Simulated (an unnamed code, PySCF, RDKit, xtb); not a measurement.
# Isomers of NbN3H6O, a sample narrowed down, part 2 of 2

Which of a sample of isomers of NbN3H6O is the most stable in the gas at 298.15 K, and what are its properties? The sample is small against all isomers, and the most stable one of this formula need not be in it. One structure proposed beforehand is put among the starts (marked given), to see whether the search confirms or beats it.

xtb, the unnamed code and PySCF; isolated molecules.

### Step 11. c560 at CCSD(T)/def2-SVP

Input file input.yaml:

```yaml
crystal:
  periodic: [false, false, false]
  atoms:
    - symbol: N
      position_ang: [-1.654466, 0.889310, -0.235992]
    - symbol: N
      position_ang: [0.171200, -1.580932, 1.376891]
    - symbol: N
      position_ang: [0.939441, 1.243499, 1.106522]
    - symbol: Nb
      position_ang: [0.116835, 0.073742, 0.246462]
    - symbol: O
      position_ang: [1.462138, 0.142628, -1.556504]
    - symbol: H
      position_ang: [-1.960134, 1.813588, 0.056346]
    - symbol: H
      position_ang: [-2.467388, 0.384412, -0.584906]
    - symbol: H
      position_ang: [-0.359119, -2.433851, 1.208682]
    - symbol: H
      position_ang: [0.589688, -1.643989, 2.300756]
    - symbol: H
      position_ang: [1.165599, 0.164431, -2.473903]
    - symbol: H
      position_ang: [2.061505, 0.890062, -1.423753]
basis:
  gaussian:
    orbitals: def2-SVP
correlation:
  method: ccsd_t
  frozen_orbitals: {O: 1, "N": 1, H: 0, Nb: 0}
```

Launch:

```bash
dft run input.yaml --threads 2 --pin off --max-ram 5220MiB --events-out events.jsonl --progress --plain --runs-dir runs
```

Output (excerpt; [...] marks lines left out):

```text
Warning: RAYON_NUM_THREADS=2 ignored (pool sized by the plan → 2); use --threads N
Functional definition: HF
  name "HF"
[...]
1195 factors; integrals over basis functions are off by at most 1.3e-3 eV
[...]
mean field -8106.75906375 eV, -297.9179006342 hartree, gradient 2.8e-6 eV, S^2 0.000000; 0 other end points of the search recorded, 0 dependent functions left out
4 core orbitals not correlated: weight in the atoms' cores, before any rotation towards them, 1.000 or more for the frozen orbitals, at most 0.000 for the correlated occupied ones
reference -8106.75906375 eV, -297.9179006342 hartree; 20, 20 occupied and 93, 93 virtual orbitals, 1195 factors
second order -29.57456615 eV of doubles, -0.00000000 eV of singles
cycle   1  -27.39552723 eV  change     2.2e0 eV  update   2.5e-1
[...]
cycle  12  -29.03266575 eV  change   -9.5e-6 eV  update   1.7e-5
perturbative correction -1.21901070 eV, -0.0447978168 hartree
Total energy: -8137.01074020 eV, -299.0296292383 hartree
```

Wall time 32 s (2 threads of Arm Neoverse V1, shared host); peak memory 0.79 GiB.

### Step 12. Putting it together

Energies in kcal/mol from c121; G adds the thermal terms to the CCSD(T)/def2-SVP + MP2/def2-TZVPP - MP2/def2-SVP energy.

```tsv
label	SMILES	spin	PBE0-D4/def2-SVP	HF/def2-SVP	MP2/def2-SVP	CCSD(T)/def2-SVP + MP2/def2-TZVPP - MP2/def2-SVP	G	share at equilibrium	T1
c121	[NH2][Nb]([NH2])([NH2])=[O]	singlet	0.0	0.0	0.0	0.0	0.0	100.0 %	0.022
c560	[N][Nb]([NH2])([NH2])[OH2] ‡	singlet	60.0	58.9	42.3	52.7	51.3	< 0.1 %	0.021
c121t	[NH2][Nb]([NH2])([NH2])=[O]	triplet	73.8	59.1	88.1	76.5	75.6	< 0.1 %	0.028
```

‡ marks the bonded skeleton alone, with all bonds drawn single: no Lewis structure was assigned that passes a check against the bond lengths.

Lowest found: c121, `[NH2][Nb]([NH2])([NH2])=[O]`, a singlet. Bond lengths: N1–Nb4 1.985 Å, N2–Nb4 1.985 Å, N3–Nb4 1.985 Å, Nb4–O5 1.695 Å, N1–H6 1.017 Å, N1–H7 1.017 Å, N2–H8 1.017 Å, N2–H9 1.017 Å, N3–H10 1.017 Å, N3–H11 1.017 Å. Some angles: N1–Nb4–N2 110.3°, N1–Nb4–N3 110.3°, N1–Nb4–O5 108.6°, N2–Nb4–N3 110.3°, N2–Nb4–O5 108.6°, N3–Nb4–O5 108.6°, Nb4–N1–H6 126.7°, Nb4–N1–H7 124.3°, Nb4–N2–H8 126.7°, Nb4–N2–H9 124.3°.

```xyz
11

N    -1.4393    0.8367   -0.1352
N     0.4478   -1.5660    0.9978
N     1.4646    0.2651   -1.4983
Nb    0.4280    0.2492    0.1946
O     1.1511    1.3298    1.2819
H    -2.1168    0.3926   -0.7495
H    -1.8679    1.6522    0.2947
H     0.0758   -2.4176    0.5854
H     0.8388   -1.7845    1.9104
H     1.2775   -0.2875   -2.3310
H     2.2866    0.8406   -1.6616
```

### Step 13. Density, orbitals and dipole (PBE0/def2-TZVPD)

Input file input.yaml:

```yaml
crystal:
  periodic: [false, false, false]
  atoms:
    - {symbol: N, position_ang: [-1.439266, 0.836691, -0.135168]}
    - {symbol: N, position_ang: [0.447787, -1.566016, 0.997803]}
    - {symbol: N, position_ang: [1.464574, 0.265109, -1.498313]}
    - {symbol: Nb, position_ang: [0.428008, 0.249204, 0.194558]}
    - {symbol: O, position_ang: [1.151084, 1.329792, 1.281856]}
    - {symbol: H, position_ang: [-2.116844, 0.392603, -0.749487]}
    - {symbol: H, position_ang: [-1.867868, 1.652193, 0.294719]}
    - {symbol: H, position_ang: [0.075844, -2.417642, 0.585358]}
    - {symbol: H, position_ang: [0.838791, -1.784547, 1.910444]}
    - {symbol: H, position_ang: [1.277493, -0.287495, -2.330990]}
    - {symbol: H, position_ang: [2.286603, 0.840566, -1.661625]}
basis:
  gaussian: {orbitals: def2-TZVPD}
hamiltonian: {xc: pbe0}
output: {forces: true, orbitals: {seedname: orbitals}}
```

Launch:

```bash
dft run input.yaml --threads 2 --pin off --max-ram 5220MiB --events-out events.jsonl --progress --plain --runs-dir runs
```

Output (excerpt; [...] marks lines left out):

```text
Warning: RAYON_NUM_THREADS=2 ignored (pool sized by the plan → 2); use --threads N
[... 2 set-up lines as earlier in the session ...]
[...]
1398 factors; their error is unknown
[...]
mean field -8165.29935438 eV, -300.0692166347 hartree, gradient 5.7e-5 eV, S^2 0.000000; 0 other end points of the search recorded, 0 dependent functions left out
[...]
reference -8165.29941002 eV, -300.0692186793 hartree; 24, 24 occupied and 221, 221 virtual orbitals, 1398 factors
Total energy: -8165.29941002 eV, -300.0692186793 hartree
Atom 0 at    -1.439266     0.836691    -0.135168 Å, force    -0.410462     0.142729    -0.063915 eV/Å
Atom 1 at     0.447787    -1.566016     0.997803 Å, force     0.010823    -0.395751     0.191170 eV/Å
Atom 2 at     1.464574     0.265109    -1.498313 Å, force     0.239998     0.013520    -0.368255 eV/Å
Atom 3 at     0.428008     0.249204     0.194558 Å, force    -0.008838    -0.013133    -0.012589 eV/Å
Atom 4 at     1.151084     1.329792     1.281856 Å, force     0.033857     0.050635     0.050745 eV/Å
Atom 5 at    -2.116844     0.392603    -0.749487 Å, force     0.200259     0.106318     0.162578 eV/Å
Atom 6 at    -1.867868     1.652193     0.294719 Å, force     0.146085    -0.227127    -0.108584 eV/Å
Atom 7 at     0.075844    -2.417642     0.585358 Å, force     0.095227     0.244722     0.094770 eV/Å
Atom 8 at     0.838791    -1.784547     1.910444 Å, force    -0.104238     0.089545    -0.256539 eV/Å
Atom 9 at     1.277493    -0.287495    -2.330990 Å, force     0.033859     0.141938     0.237954 eV/Å
Atom 10 at     2.286603     0.840566    -1.661625 Å, force    -0.236570    -0.153394     0.072666 eV/Å
Dipole moment:    -0.311470    -0.465494    -0.468460 e Å
```

It took 11 s on 2 threads of Arm Neoverse V1, shared host; peak memory 0.71 GiB.

### Step 14. Electronic excitations (TD-CAM-B3LYP/def2-SVPD)

An in-house driver calls PySCF's response routines at TD-CAM-B3LYP/def2-SVPD; it has no typed input.

Output:

```text
coarse grid: 43544 points
cycle   1  E = -298.3101678334  dE = -5.705e+00  |g| = 2.492e+00  |ddm| = 6.691e+00
cycle   2  E = -287.5249311210  dE =  1.079e+01  |g| = 4.211e+00  |ddm| = 7.949e+01
cycle   3  E = -298.4449118155  dE = -1.092e+01  |g| = 2.590e+00  |ddm| = 7.945e+01
cycle   4  E = -299.4178283734  dE = -9.729e-01  |g| = 1.453e+00  |ddm| = 1.181e+00
cycle   5  E = -299.8814968869  dE = -4.637e-01  |g| = 4.529e-01  |ddm| = 1.276e+00
cycle   6  E = -299.9275026074  dE = -4.601e-02  |g| = 1.441e-01  |ddm| = 6.103e-01
cycle   7  E = -299.9312552001  dE = -3.753e-03  |g| = 3.637e-02  |ddm| = 1.374e-01
cycle   8  E = -299.9315239566  dE = -2.688e-04  |g| = 6.259e-03  |ddm| = 4.776e-02
cycle   9  E = -299.9315373905  dE = -1.343e-05  |g| = 2.557e-03  |ddm| = 1.422e-02
cycle  10  E = -299.9315394082  dE = -2.018e-06  |g| = 9.496e-04  |ddm| = 4.916e-03
final grid: 90824 points
cycle  11  E = -299.9314856025  dE =  5.898e-07  |g| = 2.107e-03  |ddm| = 3.282e-03
cycle  12  E = -299.9314817080  dE =  3.894e-06  |g| = 5.003e-03  |ddm| = 4.693e-03
cycle  13  E = -299.9314864475  dE = -4.739e-06  |g| = 1.847e-04  |ddm| = 3.349e-03
cycle  14  E = -299.9314864554  dE = -7.993e-09  |g| = 2.353e-05  |ddm| = 2.246e-04
cycle  15  E = -299.9314864560  dE = -5.828e-10  |g| = 1.603e-05  |ddm| = 8.651e-05
converged SCF energy = -299.9314864560

Static polarisability (au): isotropic 71.585, principal 67.006 73.872 73.876

Singlet excitations
state   eV       nm        f      main configurations
  1   5.3189    233.1   0.05423   H->L+1 0.84, H->L+2 0.09
  2   5.3190    233.1   0.05422   H->L+2 0.84, H->L+1 0.09
  3   5.4765    226.4   0.00001   H->L 0.83, H->L+5 0.09
  4   5.9979    206.7   0.00000   H->L+5 0.32, H-2->L+1 0.15, H-1->L+2 0.15
  5   6.3181    196.2   0.00000   H->L+5 0.35, H-2->L+1 0.18, H-1->L+2 0.18
  6   6.3746    194.5   0.00801   H->L+3 0.27, H-1->L 0.18, H-2->L+1 0.15
  7   6.3747    194.5   0.00810   H->L+4 0.27, H-2->L 0.18, H-2->L+2 0.15
  8   6.4285    192.9   0.05867   H->L+4 0.24, H-1->L+2 0.15, H-2->L+1 0.15

Triplet excitations (Tamm-Dancoff, eV): 4.6984 4.6986 5.3294
```

The roots found:

```tsv
excited state	energy (eV)	strength
1	5.319	0.0542
2	5.319	0.0542
3	5.476	0.0000
4	5.998	0.0000
5	6.318	0.0000
6	6.375	0.0080
7	6.375	0.0081
8	6.428	0.0587
```

### Step 15. The cation at the same geometry (PBE0/def2-TZVPD)

Input file input.yaml:

```yaml
crystal:
  periodic: [false, false, false]
  atoms:
    - symbol: N
      position_ang: [-1.439266, 0.836691, -0.135168]
    - symbol: N
      position_ang: [0.447787, -1.566016, 0.997803]
    - symbol: "N"
      position_ang: [1.464574, 0.265109, -1.498313]
    - symbol: Nb
      position_ang: [0.428008, 0.249204, 0.194558]
    - symbol: O
      position_ang: [1.151084, 1.329792, 1.281856]
    - symbol: H
      position_ang: [-2.116844, 0.392603, -0.749487]
    - symbol: H
      position_ang: [-1.867868, 1.652193, 0.294719]
    - symbol: H
      position_ang: [0.075844, -2.417642, 0.585358]
    - symbol: H
      position_ang: [0.838791, -1.784547, 1.910444]
    - symbol: H
      position_ang: [1.277493, -0.287495, -2.330990]
    - symbol: H
      position_ang: [2.286603, 0.840566, -1.661625]
basis:
  gaussian:
    orbitals: def2-TZVPD
magnetization:
  spin_polarized: true
  initial_magnetization: 1
total_charge: 1
hamiltonian:
  xc: {name: PBE0}
```

Launch:

```bash
dft run input.yaml --threads 2 --pin off --max-ram 5220MiB --events-out events.jsonl --progress --plain --runs-dir runs
```

Output:

```text
Warning: RAYON_NUM_THREADS=2 ignored (pool sized by the plan → 2); use --threads N
[... 2 set-up lines as earlier in the session ...]
  parameter a = 0.25
  parameter kappa = 0.804
  parameter beta = 0.06672455060314922
  exchange = (1 - a)*pbe_x(kappa = kappa, mu = beta*pi^2/3) + a*exact_x
  correlation = pbe_c(beta = beta)
1398 factors; their error is unknown
mean field evaluation 1: about -8127.7213 eV, gradient 9.1e1 eV
mean field evaluation 2: about -7960.4203 eV, gradient 2.1e2 eV
mean field evaluation 4: about -8155.0516 eV, gradient 2.2e1 eV
mean field evaluation 8: about -8156.6584 eV, gradient 2.0e-1 eV
mean field evaluation 16: about -8156.6916 eV, gradient 4.7e-3 eV
mean field -8156.69161833 eV, -299.7528881696 hartree, gradient 5.0e-5 eV, S^2 0.807008; 2 other end points of the search recorded, 0 dependent functions left out
reference -8156.69166928 eV, -299.7528900418 hartree; 24, 23 occupied and 221, 222 virtual orbitals, 1398 factors
Total energy: -8156.69166928 eV, -299.7528900418 hartree
```

Run time: 18 s. Hardware: 2 threads of Arm Neoverse V1, shared host; peak memory 0.83 GiB.

Difference from the parent: 8.61 eV.

### Step 16. The anion at the same geometry (PBE0/def2-TZVPD)

input.yaml: that of step 15 with these lines changed.

```diff
@@ -5,5 +5,5 @@
       position_ang: [-1.439266, 0.836691, -0.135168]
+    - symbol: "N"
+      position_ang: [0.447787, -1.566016, 0.997803]
     - symbol: N
-      position_ang: [0.447787, -1.566016, 0.997803]
-    - symbol: "N"
       position_ang: [1.464574, 0.265109, -1.498313]
@@ -26,9 +26,6 @@
 basis:
-  gaussian:
-    orbitals: def2-TZVPD
-magnetization:
-  spin_polarized: true
-  initial_magnetization: 1
-total_charge: 1
-hamiltonian:
-  xc: {name: PBE0}
+  gaussian: {orbitals: def2-TZVPD}
+total_charge: -1
+magnetization: {spin_polarized: true, initial_magnetization: 1}
+hamiltonian: {xc: {name: PBE0}}
+scf: {lower_state_search: off}
```

Launch:

```bash
dft run input.yaml --threads 2 --pin off --max-ram 5220MiB --events-out events.jsonl --progress --plain --runs-dir runs
```

Output (excerpt; [...] marks lines left out):

```text
Warning: RAYON_NUM_THREADS=2 ignored (pool sized by the plan → 2); use --threads N
[... 2 set-up lines as earlier in the session ...]
[...]
1398 factors; their error is unknown
[...]
mean field -8164.74683675 eV, -300.0489119863 hartree, gradient 2.2e-6 eV, S^2 0.750170; 0 other end points of the search recorded, 0 dependent functions left out
reference -8164.74688192 eV, -300.0489136463 hartree; 25, 24 occupied and 220, 221 virtual orbitals, 1398 factors
Total energy: -8164.74688192 eV, -300.0489136463 hartree
Checks for a lower state left out: stability, starts, cluster_reference, orbital_swaps, neighbouring_geometries, increment
```

Wall time 12 s (2 threads of Arm Neoverse V1, shared host); peak memory 0.76 GiB.

Parent less the species with the added electron: -0.55 eV. The extra electron isn't bound at this geometry, so the number measures the basis, not the molecule.

### Step 17. The triplet at the same geometry (PBE0/def2-TZVPD)

Input file input.yaml:

```yaml
basis:
  gaussian:
    orbitals: def2-TZVPD
crystal:
  periodic: [false, false, false]
  atoms:
    - {symbol: N, position_ang: [-1.439266, 0.836691, -0.135168]}
    - {symbol: N, position_ang: [0.447787, -1.566016, 0.997803]}
    - {symbol: "N", position_ang: [1.464574, 0.265109, -1.498313]}
    - {symbol: Nb, position_ang: [0.428008, 0.249204, 0.194558]}
    - {symbol: O, position_ang: [1.151084, 1.329792, 1.281856]}
    - {symbol: H, position_ang: [-2.116844, 0.392603, -0.749487]}
    - {symbol: H, position_ang: [-1.867868, 1.652193, 0.294719]}
    - {symbol: H, position_ang: [0.075844, -2.417642, 0.585358]}
    - {symbol: H, position_ang: [0.838791, -1.784547, 1.910444]}
    - {symbol: H, position_ang: [1.277493, -0.287495, -2.330990]}
    - {symbol: H, position_ang: [2.286603, 0.840566, -1.661625]}
magnetization:
  spin_polarized: true
  initial_magnetization: 2
hamiltonian:
  xc: pbe0
```

Launch:

```bash
dft run input.yaml --threads 2 --pin off --max-ram 5220MiB --events-out events.jsonl --progress --plain --runs-dir runs
```

Output (excerpt; [...] marks lines left out):

```text
Warning: RAYON_NUM_THREADS=2 ignored (pool sized by the plan → 2); use --threads N
[... 2 set-up lines as earlier in the session ...]
[...]
1398 factors; their error is unknown
[...]
mean field -8160.75871947 eV, -299.9023513797 hartree, gradient 2.7e-6 eV, S^2 2.020946; 14 other end points of the search recorded, 0 dependent functions left out
reference -8160.75877880 eV, -299.9023535598 hartree; 25, 23 occupied and 220, 222 virtual orbitals, 1398 factors
Total energy: -8160.75877880 eV, -299.9023535598 hartree
```

It took 2.3 min on 2 threads of Arm Neoverse V1, shared host; peak memory 1.2 GiB.

It lies 4.54 eV above the singlet.

### Step 18. What came out

This closing draws on all 2 parts.

| quantity | value |
| --- | --- |
| lowest structure found | [NH2][Nb]([NH2])([NH2])=[O], singlet |
| next finalist | [N][Nb]([NH2])([NH2])[OH2] ‡, singlet, 51.3 kcal/mol higher in G |
| share at equilibrium, among the finalists | 100.0 % |
| funnel | 8 starts, 6 minima at GFN2-xTB, 7 screening runs, 3 relaxed, 3 ranked |
| dipole moment (PBE0/def2-TZVPD) | 3.51 D |
| HOMO energy (PBE0/def2-TZVPD) | -6.83 eV |
| LUMO energy (PBE0/def2-TZVPD) | -0.43 eV |
| HOMO–LUMO gap (PBE0/def2-TZVPD) | 6.40 eV |
| lowest excitation (TD-CAM-B3LYP/def2-SVPD) | 5.32 eV (f = 0.054) |
| lowest triplet excitation, same level, Tamm-Dancoff | 4.70 eV |
| vertical ionisation energy | 8.61 eV |
| vertical electron affinity | -0.55 eV (unbound: the value depends on the basis) |
| vertical triplet less singlet | +4.54 eV |

In words: The lowest structure found is `[NH2][Nb]([NH2])([NH2])=[O]`. Among the finalists first place is clear (51.3 kcal/mol); structures outside the list aren't covered. PBE0-D4/def2-SVP, HF/def2-SVP and MP2/def2-SVP already put its bonding pattern lowest among the structures in one piece. A large T1 diagnostic among the finalists warns that one reference determinant may not suffice. It concerns: the winner; the finalist [N][Nb]([NH2])([NH2])[OH2] ‡ (singlet). Spin-orbit coupling, which matters for elements this heavy, is left out. The structure proposed beforehand is the winner. The search is not exhaustive (a finite list of starts, one conformer a finalist), so a lower isomer can't be ruled out. Only 1 drawn pattern was tried, so whole families of isomers are missing, and the result ranks this sample alone.

‡ marks the bonded skeleton alone, with all bonds drawn single: no Lewis structure was assigned that passes a check against the bond lengths.
